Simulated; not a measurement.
# C2H7NSi: the cost of one run

Computed with an electronic-structure code, Gaussian basis. Level: PBE0-D4, def2-SVP first, then def2-TZVP.

114 further runs of the same task are left out: 114 set aside as unsound or not needed.

**1. Starting geometry**

The guess: 11 atoms, charge 0, spin multiplicity 1.

Atoms are counted from 1 here; the program's logs count them from 0.

Bond lengths: Si1–H3 1.506 Å, Si1–H4 1.451 Å, Si1–H5 1.451 Å, N6–C7 1.194 Å, C7–C8 1.464 Å, C8–H9 1.090 Å, C8–H10 1.090 Å, C8–H11 1.090 Å. Angles: H3–Si1–H4 101.8°, H3–Si1–H5 101.7°, H4–Si1–H5 136.0°, N6–C7–C8 142.7°, C7–C8–H9 110.2°, C7–C8–H10 110.2°, C7–C8–H11 108.7°, H9–C8–H10 108.5°, H9–C8–H11 109.6°, H10–C8–H11 109.6°.

As a file:

```xyz
11
C2H7NSi
Si   -0.5206    0.9226   -1.5103
H     0.0981   -0.5450   -0.7089
H    -0.4854    0.3251   -2.8924
H    -1.9462    0.9823   -1.2493
H     0.5703    1.8767   -1.5734
N    -0.3374    1.1589    0.5589
C     0.0647    0.0350    0.5995
C     0.5485   -0.9959    1.5198
H     1.5599   -1.2978    1.2492
H    -0.0977   -1.8722    1.4760
H     0.5459   -0.5897    2.5309
```

Distances that are to change: Si1–N6 2.09 Å, H2–C7 1.43 Å, Si1–H2 1.78 Å.

**2. Constrained relaxation of the guess**

Contents of hold/in.yaml:

```yaml
crystal:
  periodic: [false, false, false]
  atoms:
    - {symbol: Si, position_ang: [-0.520600, 0.922600, -1.510300]}
    - {symbol: H, position_ang: [0.098100, -0.545000, -0.708900]}
    - {symbol: H, position_ang: [-0.485400, 0.325100, -2.892400]}
    - {symbol: H, position_ang: [-1.946200, 0.982300, -1.249300]}
    - {symbol: H, position_ang: [0.570300, 1.876700, -1.573400]}
    - {symbol: N, position_ang: [-0.337400, 1.158900, 0.558900]}
    - {symbol: C, position_ang: [0.064700, 0.035000, 0.599500]}
    - {symbol: C, position_ang: [0.548500, -0.995900, 1.519800]}
    - {symbol: H, position_ang: [1.559900, -1.297800, 1.249200]}
    - {symbol: H, position_ang: [-0.097700, -1.872200, 1.476000]}
    - {symbol: H, position_ang: [0.545900, -0.589700, 2.530900]}
basis:
  gaussian: {orbitals: def2-SVP}
hamiltonian: {xc: pbe0, dispersion: d4}
relax: {f_tol: 0.04, max_steps: 150, escape_saddle: false, constraints: [{distance: [0, 5]}, {distance: [1, 6]}, {distance: [0, 1]}]}
```

Launch:

```bash
> dft run in.yaml --threads 4 --pin off --events-out ev --progress --plain --max-ram 9574MiB
```

**Question.** How long does this run take on 4 threads of Arm Neoverse V2, shared host?

About 22 s.
